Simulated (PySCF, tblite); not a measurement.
# C₅H₉BF₃OP: geometry, infrared bands and NMR shifts

What infrared bands and NMR shifts should C₅H₉BF₃OP (`O=C1CC[PH+]([B-](F)(F)F)CC1`) show?

Programs: tblite 0.8.0 and PySCF 2.14.0, with density-fitted response routines of our own. Each step states its level of theory. These are calculated values for one molecule in the gas phase, unless marked as measured. Atoms count from 0, in the outputs and in this text.

## Step 1: Starting geometry

20 atoms, charge 0, multiplicity 1; geometry from: force field or distance geometry start.

Bonds of the start (Å): O0–C1 1.22, C1–C2 1.50, C2–C3 1.52, C3–P4 1.83, P4–B5 1.89, B5–F6 1.45, B5–F7 1.46, B5–F8 1.46, P4–C9 1.82, C9–C10 1.53, C10–C1 1.51, C2–H11 1.12, C2–H12 1.12, C3–H13 1.11, C3–H14 1.10, P4–H15 1.40, C9–H16 1.11, C9–H17 1.11, C10–H18 1.11, C10–H19 1.10.

## Step 2: Optimising the geometry with GFN2-xTB

What the job is given:

```
{"job": {"kind": "relax", "xc": "GFN2-xTB", "basis": "xTB"}, "charge": 0, "multiplicity": 1}
O     -2.811800     0.800600     1.099200
C     -1.992000     0.429500     0.281100
C     -1.243400     1.425000    -0.560100
C      0.249800     1.415400    -0.280300
P      0.897300    -0.285100    -0.438200
B      2.668700    -0.397900     0.202400
F      2.707200     0.007600     1.598300
F      3.537700     0.486900    -0.567900
F      3.151800    -1.769700     0.084700
C     -0.223300    -1.339000     0.533300
C     -1.678800    -1.047300     0.156300
H     -1.431100     1.187000    -1.633200
H     -1.649700     2.453200    -0.364900
H      0.437100     1.760100     0.763100
H      0.779900     2.089000    -0.974500
H      0.845300    -0.668100    -1.786200
H      0.017100    -2.401400     0.334600
H     -0.063000    -1.136900     1.609200
H     -2.345000    -1.636700     0.824100
H     -1.858900    -1.361500    -0.884200
```

Command:

```sh
OMP_NUM_THREADS=1 python probes_run.py task.json out
```

This one command runs all jobs of the session in turn.

What it wrote:

```text
step      E/eV     max force
  0   -1018.64841    3.547
  1   -1018.97278    2.020
  2   -1019.09050    1.910
  3   -1019.16106    0.482
  4   -1019.17649    0.450
  5   -1019.22229    0.474
  6   -1019.23876    0.329
  7   -1019.25975    0.299
  8   -1019.27860    0.412
  9   -1019.30048    0.481
 10   -1019.31297    0.278
 11   -1019.31836    0.133
 12   -1019.32147    0.132
 13   -1019.32426    0.194
 14   -1019.32669    0.156
 15   -1019.32824    0.076
 16   -1019.32898    0.055
 17   -1019.32936    0.051
 18   -1019.32971    0.048
 19   -1019.33007    0.049
 20   -1019.33037    0.049
 21   -1019.33058    0.037
 22   -1019.33077    0.041
 23   -1019.33101    0.058
 24   -1019.33127    0.056
 25   -1019.33152    0.039
 26   -1019.33175    0.050
 27   -1019.33200    0.061
 28   -1019.33231    0.056
 29   -1019.33264    0.046
 30   -1019.33296    0.042
 31   -1019.33324    0.037
 32   -1019.33348    0.040
 33   -1019.33368    0.032
 34   -1019.33384    0.029
 35   -1019.33399    0.029
 36   -1019.33413    0.029
 37   -1019.33424    0.020
 38   -1019.33429    0.017
 39   -1019.33432    0.011
 40   -1019.33436    0.017
 41   -1019.33440    0.019
 42   -1019.33447    0.028
 43   -1019.33455    0.031
 44   -1019.33465    0.023
 45   -1019.33476    0.024
 46   -1019.33485    0.020
 47   -1019.33493    0.025
 48   -1019.33500    0.026
 49   -1019.33508    0.019
 50   -1019.33517    0.021
 51   -1019.33525    0.024
 52   -1019.33534    0.027
 53   -1019.33542    0.024
 54   -1019.33551    0.023
 55   -1019.33558    0.022
 56   -1019.33565    0.024
 57   -1019.33572    0.021
 58   -1019.33579    0.025
 59   -1019.33586    0.022
 60   -1019.33592    0.018
 61   -1019.33595    0.012
 62   -1019.33597    0.011
 63   -1019.33599    0.007
```

Step by step: (not every step is listed)

```tsv
step	energy from step 0 (eV)	largest force (eV/Å)
0	0.0000	3.5468
1	-0.3244	2.0202
2	-0.4421	1.9096
3	-0.5127	0.4825
4	-0.5281	0.4502
5	-0.5739	0.4744
6	-0.5903	0.3286
7	-0.6113	0.2992
8	-0.6302	0.4122
13	-0.6758	0.1941
18	-0.6813	0.0484
23	-0.6826	0.0582
28	-0.6839	0.0557
33	-0.6853	0.0319
38	-0.6859	0.0166
43	-0.6861	0.0314
48	-0.6866	0.0262
53	-0.6870	0.0235
58	-0.6874	0.0246
59	-0.6875	0.0217
60	-0.6875	0.0177
61	-0.6875	0.0121
62	-0.6876	0.0114
63	-0.6876	0.0075
```

Distances of close pairs at the start and the end, largest changes first:

```tsv
bond	before (Å)	after (Å)	change (Å)
P4–B5	1.887	2.154	+0.267
B5–F7	1.460	1.342	-0.118
B5–F8	1.459	1.342	-0.117
B5–F6	1.454	1.355	-0.099
C2–H12	1.123	1.092	-0.031
C2–H11	1.115	1.093	-0.022
C10–H18	1.112	1.092	-0.020
C3–H13	1.115	1.095	-0.020
```

The final coordinates are the input of the step that follows.

## Step 3: Infrared spectrum with GFN2-xTB

What the job is given:

```
{"job": {"kind": "ir", "xc": "GFN2-xTB", "basis": "xTB"}, "charge": 0, "multiplicity": 1}
O     -2.842730     0.819611     1.141551
C     -2.025735     0.446869     0.343586
C     -1.270025     1.402766    -0.558154
C      0.240207     1.355026    -0.308907
P      0.941224    -0.320878    -0.550805
B      2.923199    -0.414477     0.288485
F      2.586206     0.005774     1.532239
F      3.668004     0.453334    -0.413181
F      3.300253    -1.699988     0.214528
C     -0.215142    -1.311275     0.469248
C     -1.683432    -1.016944     0.148461
H     -1.482475     1.139911    -1.597566
H     -1.638145     2.414204    -0.373631
H      0.469431     1.646879     0.721240
H      0.757892     2.053782    -0.971666
H      0.482945    -0.618534    -1.837294
H      0.001809    -2.372469     0.319885
H      0.004748    -1.074170     1.515358
H     -2.325445    -1.611190     0.802136
H     -1.897937    -1.287553    -0.888548
```

What it wrote:

```text
mode    cm-1     km/mol
  1       9.0      1.42
  2      40.0      4.13
  3      46.3      0.79
  4      82.7      7.08
  5     154.0      3.16
  6     157.0      9.03
  7     193.2      3.62
  8     210.2      1.08
  9     262.0     18.53
 10     340.1      7.49
 11     347.7      0.01
 12     396.7     12.93
 13     397.2     15.07
 14     437.5     19.81
 15     491.2     10.52
 16     494.5    533.64
 17     655.2      2.31
 18     683.0      1.10
 19     704.4      4.91
 20     733.0    118.98
 21     754.7     17.12
 22     783.8    119.70
 23     814.6     24.60
 24     835.4     56.20
 25     895.9      6.76
 26     923.1      6.68
 27    1002.5      8.00
 28    1015.0      5.31
 29    1048.8      0.72
 30    1066.1      0.11
 31    1113.2     44.26
 32    1116.9    101.01
 33    1130.5    268.84
 34    1173.5    352.31
 35    1176.9      5.59
 36    1217.0     57.93
 37    1250.8      1.25
 38    1259.6      7.14
 39    1291.5     15.79
 40    1302.7      6.21
 41    1419.2     11.34
 42    1425.0      6.96
 43    1448.7      6.65
 44    1458.9     12.35
 45    1786.8    358.71
 46    2254.8    228.30
 47    2941.5      3.95
 48    2945.6      0.84
 49    2958.0     12.61
 50    2958.6      1.27
 51    2963.0      0.17
 52    2968.8     29.54
 53    2992.0     11.62
 54    2993.2     15.02
```

Which atoms move in the most intense modes:

```tsv
cm⁻¹	km/mol	atoms
494	533.6	B5 58 %, F6 12 %, F7 12 %, F8 12 %
733	119.0	H15 19 %, F8 12 %, F7 12 %, P4 11 %
784	119.7	
1117	101.0	B5 22 %, H17 11 %, H13 11 %
1130	268.8	B5 50 %, F6 10 %
1174	352.3	B5 73 %, F8 13 %, F7 13 %
1787	358.7	C1 61 %, O0 37 %
2255	228.3	H15 97 %
```

## Step 4: NMR shieldings: PBE0/pcSseg-1

The job, as its differences from that of step 3:

```diff
@@ -1,2 +1,2 @@
-{"job": {"kind": "ir", "xc": "GFN2-xTB", "basis": "xTB"}, "charge": 0, "multiplicity": 1}
+{"job": {"kind": "nmr", "xc": "PBE0", "basis": "pcSseg-1"}, "charge": 0, "multiplicity": 1}
 O     -2.842730     0.819611     1.141551
```

Level: GIAO PBE0/pcSseg-1 NMR shielding, non-relativistic, gas phase.

What it wrote:

```text
coarse grid: 18064 points
cycle   1  E = -935.9631912997  dE =  1.568e+00  |g| = 1.099e+00  |ddm| = 4.029e+00
cycle   2  E = -935.5052648602  dE =  4.579e-01  |g| = 1.945e+00  |ddm| = 2.717e+00
cycle   3  E = -936.1646945859  dE = -6.594e-01  |g| = 2.973e-01  |ddm| = 2.077e+00
cycle   4  E = -936.1807623459  dE = -1.607e-02  |g| = 7.801e-02  |ddm| = 2.472e-01
cycle   5  E = -936.1817643318  dE = -1.002e-03  |g| = 1.406e-02  |ddm| = 6.654e-02
cycle   6  E = -936.1818047588  dE = -4.043e-05  |g| = 5.212e-03  |ddm| = 1.505e-02
cycle   7  E = -936.1818091327  dE = -4.374e-06  |g| = 1.423e-03  |ddm| = 4.552e-03
final grid: 173544 points
cycle   8  E = -936.2703514346  dE = -6.441e-05  |g| = 1.431e-02  |ddm| = 3.598e-02
cycle   9  E = -936.2702499922  dE =  1.014e-04  |g| = 2.702e-02  |ddm| = 2.923e-02
cycle  10  E = -936.2703909386  dE = -1.409e-04  |g| = 2.804e-03  |ddm| = 2.093e-02
cycle  11  E = -936.2703924178  dE = -1.479e-06  |g| = 3.482e-04  |ddm| = 2.264e-03
cycle  12  E = -936.2703924429  dE = -2.509e-08  |g| = 9.700e-05  |ddm| = 4.093e-04
cycle  13  E = -936.2703924448  dE = -1.913e-09  |g| = 2.488e-05  |ddm| = 9.822e-05
cycle  14  E = -936.2703924449  dE = -1.321e-10  |g| = 6.095e-06  |ddm| = 2.877e-05
converged SCF energy = -936.2703924449

GIAO shielding tensors (ppm)
atom      isotropic    diamagn.    paramagn.     s11        s22        s33       span
  0 O     -363.501     395.112    -758.613   -965.595   -430.440    305.534   1271.129
  1 C      -23.172     248.914    -272.086   -110.549    -66.480    107.513    218.062
  2 C      142.546     252.563    -110.017    131.078    133.700    162.860     31.781
  3 C      164.831     255.448     -90.617    150.319    168.646    175.527     25.208
  4 P      392.333     970.853    -578.520    371.774    381.722    423.504     51.730
  5 B      100.173     187.920     -87.747     88.825    103.382    108.313     19.488
  6 F      303.248     471.952    -168.704    249.208    292.185    368.350    119.142
  7 F      308.127     466.369    -158.242    248.080    310.565    365.737    117.657
  8 F      308.125     466.372    -158.247    248.077    310.552    365.747    117.671
  9 C      164.835     255.449     -90.614    150.314    168.663    175.526     25.212
 10 C      142.547     252.562    -110.014    131.085    133.690    162.867     31.782
 11 H       29.336      31.159      -1.823     26.444     27.884     33.680      7.236
 12 H       28.989      30.213      -1.224     24.797     27.096     35.074     10.277
 13 H       29.385      32.715      -3.329     24.402     29.425     34.330      9.929
 14 H       29.445      31.544      -2.099     23.439     28.346     36.549     13.109
 15 H       27.487      32.161      -4.674     24.422     25.109     32.930      8.508
 16 H       29.444      31.546      -2.101     23.440     28.346     36.548     13.108
 17 H       29.385      32.716      -3.331     24.398     29.426     34.331      9.933
 18 H       28.988      30.212      -1.224     24.796     27.096     35.073     10.278
 19 H       29.336      31.158      -1.822     26.444     27.884     33.681      7.238
```

Wall time 54 s (1 thread of INTEL XEON PLATINUM 8581C at 2.30GHz, shared host); peak memory 1.1 GiB.

Shifts follow as δ = σ(reference) − σ, with reference shieldings (ppm) from runs at the same level and on the same kind of geometry: 1H TMS 31.72, 13C TMS 186.9, 19F CFCl3 170.9, 17O H2O 336.1, 31P H3PO4 318.4, 11B BF3·OEt2 100.1. The references are single molecules in the gas phase, so shifts against H2O, NH3, PH3, H3PO4 or CFCl3 are not on the usual liquid scales and can be off by tens of ppm. Atoms listed in one row are averaged.

```tsv
atoms	environment	σ (ppm)	δ (ppm)	δ scaled to CDCl3
C1	ketone carbonyl carbon	-23.2	210.1	203.1
C2, C10	sp3 CH2 α to a carbonyl	142.5	44.4	41.4
C3, C9	sp3 CH2 bonded to P	164.8	22.1	19.6
H15	hydrogen on a phosphorus bonded to 2 C, B, in a 6-membered ring	27.49	4.23	–
H12, H18	hydrogen on an sp3 CH2 α to a carbonyl	28.99	2.73	2.68
H11, H19	hydrogen on an sp3 CH2 α to a carbonyl	29.34	2.38	2.35
H13, H17	hydrogen on an sp3 CH2 bonded to P	29.39	2.33	2.30
H14, H16	hydrogen on an sp3 CH2 bonded to P	29.44	2.27	2.25
O0	ketone oxygen	-363.5	699.6	–
P4	phosphorus bonded to 2 C, B, H, in a 6-membered ring	392.3	-74.0	–
B5	boron bonded to 3 F, P	100.2	-0.1	–
F6, F7, F8	fluorine bonded to B	306.5	-135.6	–
```

The scaled column applies a straight-line fit of computed shieldings to shifts measured in CDCl3, and one for carbons that bear F (root-mean-square error 0.16 ppm for H, 1.9 ppm for C).

Charges from the same density, by scheme (e):

```tsv
atoms	Mulliken	IAO	Hirshfeld	ESP fit
O0	-0.33	-0.39	-0.22	-0.48
C1	0.20	0.39	0.17	0.53
C2, C10	-0.21	-0.32	-0.08	-0.16
C3, C9	-0.43	-0.45	-0.09	-0.02
P4	0.13	0.67	0.30	0.06
B5	0.89	0.68	0.21	0.64
F6, F7, F8	-0.34	-0.38	-0.19	-0.33
```

Mayer bond orders: O0–C1 2.05, C1–C2 0.96, C2–C3 1.02, C3–P4 0.95, P4–B5 0.34, B5–F6 0.95, B5–F7 1.02, B5–F8 1.02, P4–C9 0.95, C9–C10 1.02, C10–C1 0.96.

Ring of atoms C1, C2, C3, P4, C9, C10: NICS(0) -0.5, NICS(1) -1.5, NICS(1)zz 3.8 ppm (means of both faces; NICS(1) differs between them: -2.6 and -0.4).

The fields below are evaluated on a grid from the run's orbitals.

Frontier orbitals at PBE0/pcSseg-1, with the share of their density that lies nearest to each atom:

```tsv
orbital	energy (eV)	lies on
HOMO	-7.79	O0 60 %; C2, C10 about 10 % each; C1 8 %
LUMO	-1.21	C1 39 %; O0 28 %
```

ELF in a plane through or near 8 of the atoms.

Ten even steps from '0' (0.00) to '9' (0.99):
```
0000000000000000000000000000
0000000000000000000000000000
0000000000000000000000000000
0000000000038820012100000000
0000000000189960069830000000
0000123300089971389960000000
0001377620048966579840000000
0003774720136329264300000000
0002687724768965578410000000
0000144138811620377542100000
0000144038811620377542100000
0002687724768966578410000000
0003774720136339274300000000
0001377620048866589840000000
0000123300189971389970000000
0000000000189960068830000000
0000000000038820012100000000
0000000000000000000000000000
0000000000000000000000000000
0000000000000000000000000000
```
The map spans 12.3 Å across and 9.9 Å up, centred on the molecule. Atoms in the plane (x, y in Å): C2 (1.5, 1.3), C3 (0.0, 1.4), F7 (-3.5, 1.1), F8 (-3.5, -1.1), C9 (0.0, -1.4), C10 (1.5, -1.3), H14 (-0.4, 2.3), H16 (-0.4, -2.3).

On the surface of density 0.002 e/bohr³ the electrostatic potential runs from -1.34 V near F7 to 1.72 V near H11.

## Step 5: What came out

| quantity | value |
| --- | --- |
| strongest single infrared mode (GFN2-xTB) | 494 cm⁻¹, 534 km/mol |
| zero-point energy (GFN2-xTB) | 87.9 kcal/mol |
| 13C shifts against TMS (PBE0/pcSseg-1, means over atoms taken as alike) | 210.1, 44.4, 22.1 ppm |
| 1H shifts against TMS (PBE0/pcSseg-1, means over atoms taken as alike) | 4.23, 2.73, 2.38, 2.33, 2.27 ppm |
| 17O shifts against H2O (PBE0/pcSseg-1) | 699.6 ppm |
| 31P shifts against H3PO4 (PBE0/pcSseg-1) | -74.0 ppm |
| 11B shifts against BF3·OEt2 (PBE0/pcSseg-1) | -0.1 ppm |
| 19F shifts against CFCl3 (PBE0/pcSseg-1, means over atoms taken as alike) | -135.6 ppm |
| surface potential, least and greatest | -1.34 V and 1.72 V |

**Reading.** The optimisation took 63 steps and gained 0.688 eV; among the close pairs (by a distance rule), P4–B5 changed most, from 1.887 to 2.154 Å. All 54 modes are real, so the xTB geometry is a minimum. Unscaled tight-binding wavenumbers are off by several per cent, some by more. Its intensities can rank the bands wrongly. C1 (ketone carbonyl carbon) lies farthest downfield among carbon, at 210.1 ppm; low-lying n→π* states of the double bond to the heteroatom give a large paramagnetic term (-272 ppm). At PBE0/pcSseg-1: The widest tensor belongs to O0: span 1271 ppm, with a paramagnetic part of -759 ppm. By nearest atom (PBE0/pcSseg-1), the HOMO sits on O0 60 %; C2, C10 about 10 % each and the LUMO on C1 39 %; O0 28 %.

Hardware for the timed runs behind this: one thread of Intel Xeon Platinum 8581C. The machines were shared with other jobs.
